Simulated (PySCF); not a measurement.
# C3H10Si2: core binding energies at several levels of theory

Aim: compute the core binding energies of C3H10Si2 (`C[SiH2]/C=C/[SiH3]`) at several levels, and see how far they spread and what each costs.

Programs: PySCF 2.14.0, with density-fitted response routines of our own. Each step states its level of theory. These are calculated values for one molecule in the gas phase, unless marked as measured. Atoms are numbered from 0 throughout.

### Step 1. The molecule as given

15 atoms, charge 0, multiplicity 1; geometry from: GFN2-xTB. The atoms were then displaced at random by about 0.01 Å, so the start is not that level's minimum.

Bonds of the start (Å): C0–Si1 1.87, Si1–C2 1.87, C2–C3 1.37, C3–Si4 1.84, C0–H5 1.11, C0–H6 1.09, C0–H7 1.09, Si1–H8 1.45, Si1–H9 1.48, C2–H10 1.09, C3–H11 1.09, Si4–H12 1.48, Si4–H13 1.45, Si4–H14 1.47.

### Step 2. Geometry optimisation at PBE0-D3(BJ)/def2-SVP

Job settings and geometry (Å):

```
{"job": {"xc": "PBE0", "basis": "def2-SVP", "d3": "d3bj", "grid": 1, "shake": 0.01, "kind": "geom"}, "charge": 0, "multiplicity": 1}
C     -2.517630     0.843940    -0.751500
Si    -1.639830    -0.442990     0.283230
C      0.156610     0.056890     0.432540
C      1.255970    -0.681650     0.080510
Si     3.025910    -0.186820     0.222510
H     -2.421250     1.867570    -0.334110
H     -3.593280     0.659730    -0.805650
H     -2.144440     0.904970    -1.779100
H     -1.741270    -1.749520    -0.336700
H     -2.236380    -0.497660     1.637450
H      0.367530     1.037610     0.869790
H      1.030820    -1.664990    -0.326760
H      3.093850     1.148720     0.852920
H      3.611280    -0.130910    -1.097800
H      3.736780    -1.182270     1.045430
```

Launch:

```console
$ OMP_NUM_THREADS=1 python probes_run.py task.json out
```

The driver reads the jobs from task.json and runs them one after another.

The program printed:

```text
step   0  E = -698.63746508  max force = 0.037136
step   1  E = -698.64170645  max force = 0.006312
step   2  E = -698.64212968  max force = 0.003015
step   3  E = -698.64228729  max force = 0.002280
step   4  E = -698.64233510  max force = 0.000364
step   5  E = -698.64234700  max force = 0.000265
optimisation converged
```

It took 37 s on 1 thread of Arm Neoverse V1, shared host; peak memory 0.54 GiB.

Along the way:

```csv
step,energy from step 0 (eV),largest force component (eV/Å)
0,0.0000,1.9096
1,-0.1154,0.3246
2,-0.1269,0.1550
3,-0.1312,0.1172
4,-0.1325,0.0187
5,-0.1328,0.0136
```

Distances of close pairs at the start and the end, largest changes first:

```csv
bond,before (Å),after (Å),change (Å)
Si4–H13,1.445,1.497,+0.051
Si1–H8,1.450,1.497,+0.047
C3–Si4,1.843,1.873,+0.030
C2–C3,1.370,1.345,-0.025
Si4–H14,1.474,1.497,+0.022
Si1–H9,1.481,1.498,+0.017
Si4–H12,1.478,1.494,+0.016
C3–H11,1.088,1.101,+0.013
```

The next job starts from the end point, and lists it.

```csv
at the end point,value
point group (found at 0.08 Å tolerance),C1
"rotational constants (GHz, main isotopes)","9.924, 0.997, 0.959"
dipole moment (D),0.86
```

### Step 3. X-ray photoelectron lines: SCAN, X2C

Job settings and geometry (Å):

```
{"job": {"kind": "xps"}, "charge": 0, "multiplicity": 1}
C     -2.591437     0.871564    -0.504915
Si    -1.594939    -0.392212     0.468054
C      0.226557     0.060765     0.491300
C      1.191962    -0.668767    -0.096949
Si     3.009019    -0.212628    -0.091180
H     -2.480466     1.875928    -0.068159
H     -3.662165     0.615883    -0.501169
H     -2.249262     0.912846    -1.550155
H     -1.722145    -1.751368    -0.146733
H     -2.111166    -0.451122     1.873366
H      0.518854     0.989118     1.006403
H      0.900703    -1.597381    -0.610782
H      3.177771     1.115487     0.572811
H      3.543270    -0.141383    -1.487424
H      3.813500    -1.237108     0.645898
```

With the program's defaults for keys left out, this is: delta-SCF UKS SCAN, pcX-2 on the ionised atom, pcseg-1 elsewhere, spin-free X2C.

The program printed:

```text
ground state, core basis on atom 0 (C), 159 functions
  cycle   1  E = -700.26941355  |g| = 5.10e-01
  cycle   2  E = -700.20904886  |g| = 6.78e-01
  cycle   3  E = -700.33934921  |g| = 4.90e-02
  cycle   4  E = -700.33978440  |g| = 3.98e-02
  cycle   5  E = -700.34020640  |g| = 1.38e-02
  cycle   6  E = -700.34026077  |g| = 3.30e-03
  cycle   7  E = -700.34026301  |g| = 1.41e-03
  cycle   8  E = -700.34026144  |g| = 3.08e-04
  E(ground) = -700.40967339 Eh
hole in C 1s of atom 0
  cycle   1  E = -689.10610485  |g| = 1.50e+00
  cycle   2  E = -688.51595050  |g| = 1.74e+00
  cycle   3  E = -689.62651721  |g| = 3.34e-01
  cycle   4  E = -689.64686810  |g| = 2.23e-01
  cycle   5  E = -689.67486861  |g| = 7.19e-02
  cycle   6  E = -689.67733717  |g| = 2.83e-02
  cycle   7  E = -689.67777578  |g| = 6.75e-03
  cycle   8  E = -689.67780549  |g| = 2.09e-03
  cycle   9  E = -689.67780895  |g| = 7.56e-04
  cycle  10  E = -689.67780762  |g| = 3.07e-04
  E(ion) = -689.74586329 Eh   <S^2> = 0.7674   hole on atom = 1.000   binding energy = 290.177 eV
ground state, core basis on atom 1 (Si), 170 functions
  cycle   1  E = -700.43603074  |g| = 2.87e-01
  cycle   2  E = -700.43599293  |g| = 4.09e-02
  cycle   3  E = -700.43553464  |g| = 5.09e-02
  cycle   4  E = -700.43612564  |g| = 1.98e-02
  cycle   5  E = -700.43622963  |g| = 2.99e-03
  cycle   6  E = -700.43623346  |g| = 3.37e-04
  E(ground) = -700.46407920 Eh
hole in Si 1s of atom 1
  cycle   1  E = -631.51954283  |g| = 4.35e+00
  cycle   2  E = -631.48887335  |g| = 2.18e+00
  cycle   3  E = -632.03840445  |g| = 9.17e-01
  cycle   4  E = -632.42282884  |g| = 5.16e-01
  cycle   5  E = -632.56139096  |g| = 2.01e-01
  cycle   6  E = -632.58380827  |g| = 3.89e-02
  cycle   7  E = -632.58435901  |g| = 2.22e-02
  cycle   8  E = -632.58466432  |g| = 5.21e-03
  cycle   9  E = -632.58467952  |g| = 2.11e-03
  cycle  10  E = -632.58468304  |g| = 6.03e-04
  cycle  11  E = -632.58468255  |g| = 1.91e-04
  E(ion) = -632.62016844 Eh   <S^2> = 0.7523   hole on atom = 1.000   binding energy = 1846.127 eV
hole in Si 2p of atom 1
  cycle   1  E = -696.17911103  |g| = 1.24e+00
  cycle   2  E = -695.94349720  |g| = 1.17e+00
  cycle   3  E = -696.40801101  |g| = 3.98e-01
  cycle   4  E = -696.48279015  |g| = 2.18e-01
  cycle   5  E = -696.50755701  |g| = 6.11e-02
  cycle   6  E = -696.50955362  |g| = 2.05e-02
  cycle   7  E = -696.50979956  |g| = 5.95e-03
  cycle   8  E = -696.50982016  |g| = 1.70e-03
  cycle   9  E = -696.50982213  |g| = 7.37e-04
  cycle  10  E = -696.50982215  |g| = 2.01e-04
  E(ion) = -696.54896161 Eh   <S^2> = 0.7522   hole on atom = 1.002   binding energy = 106.536 eV
  2p3/2 = 106.339 eV   2p1/2 = 106.963 eV
ground state, core basis on atom 2 (C), 159 functions
  cycle   1  E = -700.34182716  |g| = 6.16e-02
  cycle   2  E = -700.34167605  |g| = 3.67e-02
  cycle   3  E = -700.34163079  |g| = 3.86e-02
  cycle   4  E = -700.34201116  |g| = 9.26e-03
  cycle   5  E = -700.34203917  |g| = 8.48e-04
  cycle   6  E = -700.34204084  |g| = 2.66e-04
  E(ground) = -700.41141866 Eh
hole in C 1s of atom 2
  cycle   1  E = -689.08948373  |g| = 1.51e+00
  cycle   2  E = -687.56881875  |g| = 2.15e+00
  cycle   3  E = -689.56606530  |g| = 4.32e-01
  cycle   4  E = -689.64976357  |g| = 2.31e-01
  cycle   5  E = -689.67465195  |g| = 1.45e-01
  cycle   6  E = -689.68559128  |g| = 1.75e-02
  cycle   7  E = -689.68583763  |g| = 7.50e-03
  cycle   8  E = -689.68590335  |g| = 4.59e-03
  cycle   9  E = -689.68594122  |g| = 3.10e-03
  cycle  10  E = -689.68596550  |g| = 1.48e-03
  cycle  11  E = -689.68597186  |g| = 7.26e-04
  cycle  12  E = -689.68597374  |g| = 2.76e-04
  E(ion) = -689.75392067 Eh   <S^2> = 0.8077   hole on atom = 1.000   binding energy = 290.005 eV
ground state, core basis on atom 3 (C), 159 functions
  cycle   1  E = -700.34199149  |g| = 6.06e-02
  cycle   2  E = -700.34130365  |g| = 5.65e-02
  cycle   3  E = -700.34163437  |g| = 4.36e-02
  cycle   4  E = -700.34216705  |g| = 3.01e-03
  cycle   5  E = -700.34217066  |g| = 5.79e-04
  cycle   6  E = -700.34217153  |g| = 2.37e-04
  E(ground) = -700.41157510 Eh
hole in C 1s of atom 3
  cycle   1  E = -689.08813436  |g| = 1.51e+00
  cycle   2  E = -687.37910265  |g| = 2.19e+00
  cycle   3  E = -689.50609493  |g| = 5.32e-01
  cycle   4  E = -689.60923454  |g| = 3.57e-01
  cycle   5  E = -689.67262434  |g| = 1.53e-01
  cycle   6  E = -689.68389187  |g| = 3.52e-02
  cycle   7  E = -689.68459713  |g| = 1.34e-02
  cycle   8  E = -689.68473307  |g| = 4.59e-03
  cycle   9  E = -689.68476866  |g| = 2.72e-03
  cycle  10  E = -689.68479256  |g| = 1.24e-03
  cycle  11  E = -689.68479580  |g| = 5.05e-04
  cycle  12  E = -689.68479523  |g| = 2.05e-04
  E(ion) = -689.75273358 Eh   <S^2> = 0.8023   hole on atom = 1.000   binding energy = 290.042 eV
ground state, core basis on atom 4 (Si), 170 functions
  cycle   1  E = -700.43412371  |g| = 2.87e-01
  cycle   2  E = -700.43385841  |g| = 4.98e-02
  cycle   3  E = -700.43226042  |g| = 8.57e-02
  cycle   4  E = -700.43428345  |g| = 1.57e-02
  cycle   5  E = -700.43433982  |g| = 1.46e-03
  cycle   6  E = -700.43434126  |g| = 3.53e-04
  E(ground) = -700.46225309 Eh
hole in Si 1s of atom 4
  cycle   1  E = -631.51334014  |g| = 4.35e+00
  cycle   2  E = -631.32640065  |g| = 2.23e+00
  cycle   3  E = -631.92992020  |g| = 9.69e-01
  cycle   4  E = -632.38728144  |g| = 5.57e-01
  cycle   5  E = -632.54819071  |g| = 2.16e-01
  cycle   6  E = -632.57354242  |g| = 4.66e-02
  cycle   7  E = -632.57442636  |g| = 2.34e-02
  cycle   8  E = -632.57476419  |g| = 4.67e-03
  cycle   9  E = -632.57477251  |g| = 2.52e-03
  cycle  10  E = -632.57477725  |g| = 6.71e-04
  cycle  11  E = -632.57477747  |g| = 2.27e-04
  E(ion) = -632.61030068 Eh   <S^2> = 0.7524   hole on atom = 1.000   binding energy = 1846.346 eV
hole in Si 2p of atom 4
  cycle   1  E = -696.17192911  |g| = 1.23e+00
  cycle   2  E = -695.93726039  |g| = 1.15e+00
  cycle   3  E = -696.38021855  |g| = 4.23e-01
  cycle   4  E = -696.47044721  |g| = 2.21e-01
  cycle   5  E = -696.49566739  |g| = 6.45e-02
  cycle   6  E = -696.49788102  |g| = 2.29e-02
  cycle   7  E = -696.49818594  |g| = 6.02e-03
  cycle   8  E = -696.49820452  |g| = 2.34e-03
  cycle   9  E = -696.49820712  |g| = 7.62e-04
  cycle  10  E = -696.49820761  |g| = 2.26e-04
  E(ion) = -696.53743668 Eh   <S^2> = 0.7522   hole on atom = 1.002   binding energy = 106.800 eV
  2p3/2 = 106.584 eV   2p1/2 = 107.207 eV
```

It took 46 s on 1 thread of Arm Neoverse V1, shared host; peak memory 0.69 GiB.

The holes in one table. −ε is the ground-state orbital energy:

```csv
hole,stands for,environment,ΔSCF (eV; 2p as the shell's mean),−ε (eV),⟨S²⟩
C1s on C0,C0,methyl carbon bonded to Si,290.18,273.3,0.767
Si1s on Si1,Si1,"silicon bonded to 2 C, 2 H",1846.13,1793.1,0.752
Si2p on Si1,Si1,"silicon bonded to 2 C, 2 H",106.55,95.9,0.752
C1s on C2,C2,alkene CH,290.01,273.8,0.808
C1s on C3,C3,alkene CH,290.04,273.9,0.802
Si1s on Si4,Si4,"silicon bonded to C, 3 H",1846.35,1793.2,0.752
Si2p on Si4,Si4,"silicon bonded to C, 3 H",106.79,96.1,0.752
```

With the spin-orbit splitting: Si1 2p3/2 106.34, 2p1/2 106.96 eV; Si4 2p3/2 106.58, 2p1/2 107.21 eV. The table gives each 2p level as the mean over the whole 2p shell (two parts 2p3/2, one part 2p1/2), which differs a little from the single hole in the log.

### Step 4. Core holes by ΔSCF: B3LYP, X2C

Same as in step 3 but for these lines:

```diff
@@ -1,2 +1,2 @@
-{"job": {"kind": "xps"}, "charge": 0, "multiplicity": 1}
+{"job": {"kind": "xps", "xc": "B3LYP"}, "charge": 0, "multiplicity": 1}
 C     -2.591437     0.871564    -0.504915
```

With the program's defaults for keys left out, this is: delta-SCF UKS B3LYP, pcX-2 on the ionised atom, pcseg-1 elsewhere, spin-free X2C.

The program printed:

```text
ground state, core basis on atom 0 (C), 159 functions
  cycle   1  E = -700.42031176  |g| = 4.32e-01
  cycle   2  E = -700.39600827  |g| = 5.19e-01
  cycle   3  E = -700.46925574  |g| = 3.24e-02
  cycle   4  E = -700.46945526  |g| = 2.43e-02
  cycle   5  E = -700.46960791  |g| = 7.55e-03
  cycle   6  E = -700.46962300  |g| = 1.11e-03
  cycle   7  E = -700.46962336  |g| = 4.28e-04
  E(ground) = -700.46977897 Eh
hole in C 1s of atom 0
  cycle   1  E = -689.24017946  |g| = 1.51e+00
  cycle   2  E = -688.79428960  |g| = 1.67e+00
  cycle   3  E = -689.77435349  |g| = 2.57e-01
  cycle   4  E = -689.79543507  |g| = 1.16e-01
  cycle   5  E = -689.80247792  |g| = 3.72e-02
  cycle   6  E = -689.80313081  |g| = 1.26e-02
  cycle   7  E = -689.80321861  |g| = 2.22e-03
  cycle   8  E = -689.80322309  |g| = 7.30e-04
  cycle   9  E = -689.80322421  |g| = 2.84e-04
  E(ion) = -689.80331515 Eh   <S^2> = 0.7597   hole on atom = 1.000   binding energy = 290.249 eV
ground state, core basis on atom 1 (Si), 170 functions
  cycle   1  E = -700.53788491  |g| = 1.64e-01
  cycle   2  E = -700.53796903  |g| = 3.59e-02
  cycle   3  E = -700.53796024  |g| = 2.54e-02
  cycle   4  E = -700.53805046  |g| = 1.32e-02
  cycle   5  E = -700.53809684  |g| = 1.05e-03
  cycle   6  E = -700.53809617  |g| = 1.88e-04
  E(ground) = -700.53832831 Eh
hole in Si 1s of atom 1
  cycle   1  E = -631.65870785  |g| = 4.39e+00
  cycle   2  E = -631.91352001  |g| = 2.04e+00
  cycle   3  E = -632.46094210  |g| = 7.02e-01
  cycle   4  E = -632.65746037  |g| = 3.83e-01
  cycle   5  E = -632.73303636  |g| = 1.33e-01
  cycle   6  E = -632.74220619  |g| = 1.94e-02
  cycle   7  E = -632.74236554  |g| = 9.53e-03
  cycle   8  E = -632.74242090  |g| = 9.83e-04
  cycle   9  E = -632.74242222  |g| = 4.36e-04
  E(ion) = -632.74263664 Eh   <S^2> = 0.7518   hole on atom = 1.000   binding energy = 1844.815 eV
hole in Si 2p of atom 1
  cycle   1  E = -696.28775499  |g| = 1.23e+00
  cycle   2  E = -696.23147835  |g| = 1.04e+00
  cycle   3  E = -696.57806109  |g| = 2.73e-01
  cycle   4  E = -696.61102050  |g| = 1.46e-01
  cycle   5  E = -696.62170533  |g| = 3.93e-02
  cycle   6  E = -696.62249095  |g| = 1.02e-02
  cycle   7  E = -696.62255254  |g| = 1.13e-03
  cycle   8  E = -696.62255375  |g| = 5.70e-04
  cycle   9  E = -696.62255440  |g| = 2.18e-04
  E(ion) = -696.62278235 Eh   <S^2> = 0.7522   hole on atom = 1.002   binding energy = 106.547 eV
  2p3/2 = 106.353 eV   2p1/2 = 106.972 eV
ground state, core basis on atom 2 (C), 159 functions
  cycle   1  E = -700.47102174  |g| = 4.51e-02
  cycle   2  E = -700.47089764  |g| = 3.00e-02
  cycle   3  E = -700.47098334  |g| = 2.53e-02
  cycle   4  E = -700.47115097  |g| = 4.84e-03
  cycle   5  E = -700.47115652  |g| = 8.10e-04
  cycle   6  E = -700.47115624  |g| = 7.32e-05
  E(ground) = -700.47126018 Eh
hole in C 1s of atom 2
  cycle   1  E = -689.22450217  |g| = 1.52e+00
  cycle   2  E = -688.19189871  |g| = 2.00e+00
  cycle   3  E = -689.74874493  |g| = 3.37e-01
  cycle   4  E = -689.80315595  |g| = 1.19e-01
  cycle   5  E = -689.81068931  |g| = 2.79e-02
  cycle   6  E = -689.81113732  |g| = 8.78e-03
  cycle   7  E = -689.81119957  |g| = 3.64e-03
  cycle   8  E = -689.81122180  |g| = 2.21e-03
  cycle   9  E = -689.81123322  |g| = 1.53e-03
  cycle  10  E = -689.81123769  |g| = 3.38e-04
  E(ion) = -689.81122911 Eh   <S^2> = 0.7750   hole on atom = 1.000   binding energy = 290.074 eV
ground state, core basis on atom 3 (C), 159 functions
  cycle   1  E = -700.47113039  |g| = 4.49e-02
  cycle   2  E = -700.47082725  |g| = 3.97e-02
  cycle   3  E = -700.47106577  |g| = 2.55e-02
  cycle   4  E = -700.47123927  |g| = 1.48e-03
  cycle   5  E = -700.47123942  |g| = 3.09e-04
  E(ground) = -700.47135920 Eh
hole in C 1s of atom 3
  cycle   1  E = -689.22263579  |g| = 1.52e+00
  cycle   2  E = -688.05756386  |g| = 2.05e+00
  cycle   3  E = -689.72399166  |g| = 3.86e-01
  cycle   4  E = -689.78242884  |g| = 2.14e-01
  cycle   5  E = -689.80700758  |g| = 7.73e-02
  cycle   6  E = -689.80983548  |g| = 1.36e-02
  cycle   7  E = -689.80994918  |g| = 6.61e-03
  cycle   8  E = -689.80998899  |g| = 2.28e-03
  cycle   9  E = -689.81000029  |g| = 1.21e-03
  cycle  10  E = -689.81000686  |g| = 3.64e-04
  E(ion) = -689.81000786 Eh   <S^2> = 0.7737   hole on atom = 1.000   binding energy = 290.110 eV
ground state, core basis on atom 4 (Si), 170 functions
  cycle   1  E = -700.53628146  |g| = 1.64e-01
  cycle   2  E = -700.53637125  |g| = 3.55e-02
  cycle   3  E = -700.53640346  |g| = 2.18e-02
  cycle   4  E = -700.53646598  |g| = 9.36e-03
  cycle   5  E = -700.53648834  |g| = 1.34e-03
  cycle   6  E = -700.53648893  |g| = 2.39e-04
  E(ground) = -700.53669396 Eh
hole in Si 1s of atom 4
  cycle   1  E = -631.65272502  |g| = 4.39e+00
  cycle   2  E = -631.94347064  |g| = 2.02e+00
  cycle   3  E = -632.47293473  |g| = 6.75e-01
  cycle   4  E = -632.64053551  |g| = 3.97e-01
  cycle   5  E = -632.72534073  |g| = 1.18e-01
  cycle   6  E = -632.73236035  |g| = 2.24e-02
  cycle   7  E = -632.73259656  |g| = 9.32e-03
  cycle   8  E = -632.73265083  |g| = 1.14e-03
  cycle   9  E = -632.73265228  |g| = 4.48e-04
  E(ion) = -632.73285682 Eh   <S^2> = 0.7518   hole on atom = 1.000   binding energy = 1845.036 eV
hole in Si 2p of atom 4
  cycle   1  E = -696.28130455  |g| = 1.22e+00
  cycle   2  E = -696.26080240  |g| = 9.98e-01
  cycle   3  E = -696.56801269  |g| = 2.71e-01
  cycle   4  E = -696.60099025  |g| = 1.43e-01
  cycle   5  E = -696.61132495  |g| = 3.65e-02
  cycle   6  E = -696.61199912  |g| = 1.07e-02
  cycle   7  E = -696.61206695  |g| = 1.28e-03
  cycle   8  E = -696.61206798  |g| = 6.35e-04
  cycle   9  E = -696.61206825  |g| = 2.46e-04
  E(ion) = -696.61227857 Eh   <S^2> = 0.7523   hole on atom = 1.002   binding energy = 106.789 eV
  2p3/2 = 106.589 eV   2p1/2 = 107.208 eV
```

Run time: 57 s. Hardware: 1 thread of Arm Neoverse V1, shared host; peak memory 0.74 GiB.

The holes in one table. −ε is the ground-state orbital energy:

```csv
hole,stands for,environment,ΔSCF (eV; 2p as the shell's mean),−ε (eV),⟨S²⟩
C1s on C0,C0,methyl carbon bonded to Si,290.25,276.7,0.760
Si1s on Si1,Si1,"silicon bonded to 2 C, 2 H",1844.81,1802.7,0.752
Si2p on Si1,Si1,"silicon bonded to 2 C, 2 H",106.56,98.6,0.752
C1s on C2,C2,alkene CH,290.07,277.1,0.775
C1s on C3,C3,alkene CH,290.11,277.2,0.774
Si1s on Si4,Si4,"silicon bonded to C, 3 H",1845.04,1802.8,0.752
Si2p on Si4,Si4,"silicon bonded to C, 3 H",106.80,98.7,0.752
```

With the spin-orbit splitting: Si1 2p3/2 106.35, 2p1/2 106.97 eV; Si4 2p3/2 106.59, 2p1/2 107.21 eV. The table gives each 2p level as the mean over the whole 2p shell (two parts 2p3/2, one part 2p1/2), which differs a little from the single hole in the log.

(Continued in part 2 of 4.)
